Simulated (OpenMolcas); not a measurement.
**C2H8BN (SMILES BN(C)C): a chain of runs**

Aim: a single-point energy (HF/ANO-R0), then the energy (CASSCF(2,2)/ANO-R1), then the energy along one coordinate (CASPT2(2,2)/ANO-R1), then an energy scan (SC-NEVPT2(2,2)/ANO-R1), then the energy along one coordinate (MC-PDFT[tPBE](2,2)/ANO-R1) of C2H8BN. 

The results are computed with OpenMolcas 26.06.

## (1) The structure to begin with

C2H8BN has 12 atoms, charge 0, and is taken as a singlet. As SMILES, `BN(C)C`. The coordinates come from a PBE0-D4/def2-TZVP relaxation.

Bond lengths: B1–N2 1.385 Å, N2–C3 1.445 Å, N2–C4 1.445 Å, B1–H5 1.198 Å, B1–H6 1.198 Å, C3–H7 1.096 Å, C3–H8 1.088 Å, C3–H9 1.096 Å, C4–H10 1.096 Å, C4–H11 1.088 Å, C4–H12 1.096 Å. Some angles: B1–N2–C3 123.4°, B1–N2–C4 123.4°, C3–N2–C4 113.1°, N2–B1–H5 118.9°, N2–B1–H6 118.9°, N2–C3–H7 110.9°, N2–C3–H8 109.9°, N2–C3–H9 110.9°, N2–C4–H10 110.9°, N2–C4–H11 109.9°.

## (2) The energy at HF/ANO-R0 (sfX2C) (run 1)

Contents of coord.xyz:

```xyz
12

B     -0.114400     1.570600     0.019700
N     -0.008500     0.190000     0.004900
C     -0.578000    -0.663300     1.022900
C      0.682700    -0.544600    -1.030100
H      0.389000     2.200100    -0.866100
H     -0.706400     2.097000     0.918000
H     -1.301000    -1.362400     0.586800
H     -1.083500    -0.057600     1.772800
H      0.201000    -1.257500     1.514800
H      0.002400    -1.239300    -1.536500
H      1.089600     0.147000    -1.765500
H      1.504000    -1.135200    -0.607700
```

Contents of step1.inp:

```
* C2H8BN Hartree-Fock

&GATEWAY
 COORD=coord.xyz
 BASIS=ANO-R0
 GROUP=NoSym

&SEWARD

&SCF
 PRORBITALS=0

&LOCALISATION
 OCCUPIED
 FREEZE
 PIPEK-MEZEY

&LOCALISATION
 FILEORB=$Project.LocOrb
 VIRTUAL
 PIPEK-MEZEY
```

Command:

```
$ export MOLCAS_MEM=1860
$ pymolcas step1.inp > step1.log
```

Log, shortened:

```text
--- Start Module: gateway ---
[...]
--- Stop Module: gateway /rc=_RC_ALL_IS_WELL_ ---
[...]
      Basis functions           28
[...]
       Convergence after  11 Iterations
[...]
::    Total SCF energy                               -158.8645545940
[...]
      Total spin, S                                     0.0000000000
[...]
      Total electronic charge=   32.000000
      Total            charge=   -0.000000
[...]
      Dipole Moment (debye):
      Origin of the operator (angstrom)=   -0.0005    0.0849    0.0038
                   X=  2.2704E-01               Y= -2.9612E+00               Z= -3.1802E-02           Total=  2.9701E+00
      Quadrupole Moment (debye*angstrom):
[...]
--- Start Module: localisation ---
[...]
--- Stop Module: localisation /rc=_RC_ALL_IS_WELL_ ---
--- Start Module: localisation ---
[...]
--- Stop Module: localisation /rc=_RC_ALL_IS_WELL_ ---
[...]
```

Run time: 2 s. Hardware: 1 thread of Intel Xeon 6975P-C (Granite Rapids), shared host; peak memory 0.38 GiB.

## (3) The energy at CASSCF(2,2)/ANO-R1 (sfX2C, RICD fitting) (run 2)

coord.xyz is that of step 2.

Contents of step2.inp:

```
* C2H8BN CASSCF
>>> EXPORT MOLCAS_PRINT=2

&GATEWAY
  Coord=coord.xyz
  Basis=ANO-R0
  Group=NoSym

&SEWARD

&RASSCF
  FileOrb=$CurrDir/step1.LocOrb
  Alter=2
  1 9 16
  1 17 25
  Spin=1
  Nactel=2 0 0
  Inactive=15
  Ras2=2
  OrbListing=Nothing
>>> COPY $Project.RunFile RUNFIL1
>>> COPY $Project.RasOrb INPORB

&GATEWAY
  Coord=coord.xyz
  Basis=ANO-R1
  Group=NoSym
  RICD

&SEWARD
>>> COPY $Project.RunFile RUNFIL2

&EXPBAS

&RASSCF
  FileOrb=$Project.ExpOrb
  Spin=1
  Nactel=2 0 0
  Inactive=15
  Ras2=2
  OrbListing=Nothing
  OrbAppear=Compact
```

Command:

```
$ export MOLCAS_MEM=1860
$ pymolcas step2.inp > step2.log
```

Log, shortened:

```text
--- Start Module: gateway ---
[...]
      Basis functions           28
[...]
      Number of active orbitals                  2
[...]
      Spin quantum number                      0.0
[...]
      Active orbitals                            2
[...]
      Number of CSFs                             3
[...]
      Number of root(s) required                 1
[...]
      Convergence after 10 iterations
[...]
      printout of CI-coefficients larger than  0.05 for root  1
      energy=    -158.881161
      conf/sym  11     Coeff  Weight
             1  20   0.99520 0.99043
             3  02  -0.09785 0.00957
      Natural orbitals and occupation numbers for root  1
      sym 1:   1.980852   0.019148
      ************************************************************************************************************************
      *                                                    Final results                                                     *
[...]
::    RASSCF root number  1 Total energy:   -158.88116063
[...]
      Basis functions           96
[...]
      Convergence after 13 iterations
[...]
::    RASSCF root number  1 Total energy:   -159.67528682
[...]
      Total electronic charge=   32.000000
      Total            charge=   -0.000000
[...]
```

Run time: 6.3 s. Hardware: 1 thread of Intel Xeon 6975P-C (Granite Rapids), shared host; peak memory 0.38 GiB.

[end of part 1 of 4]
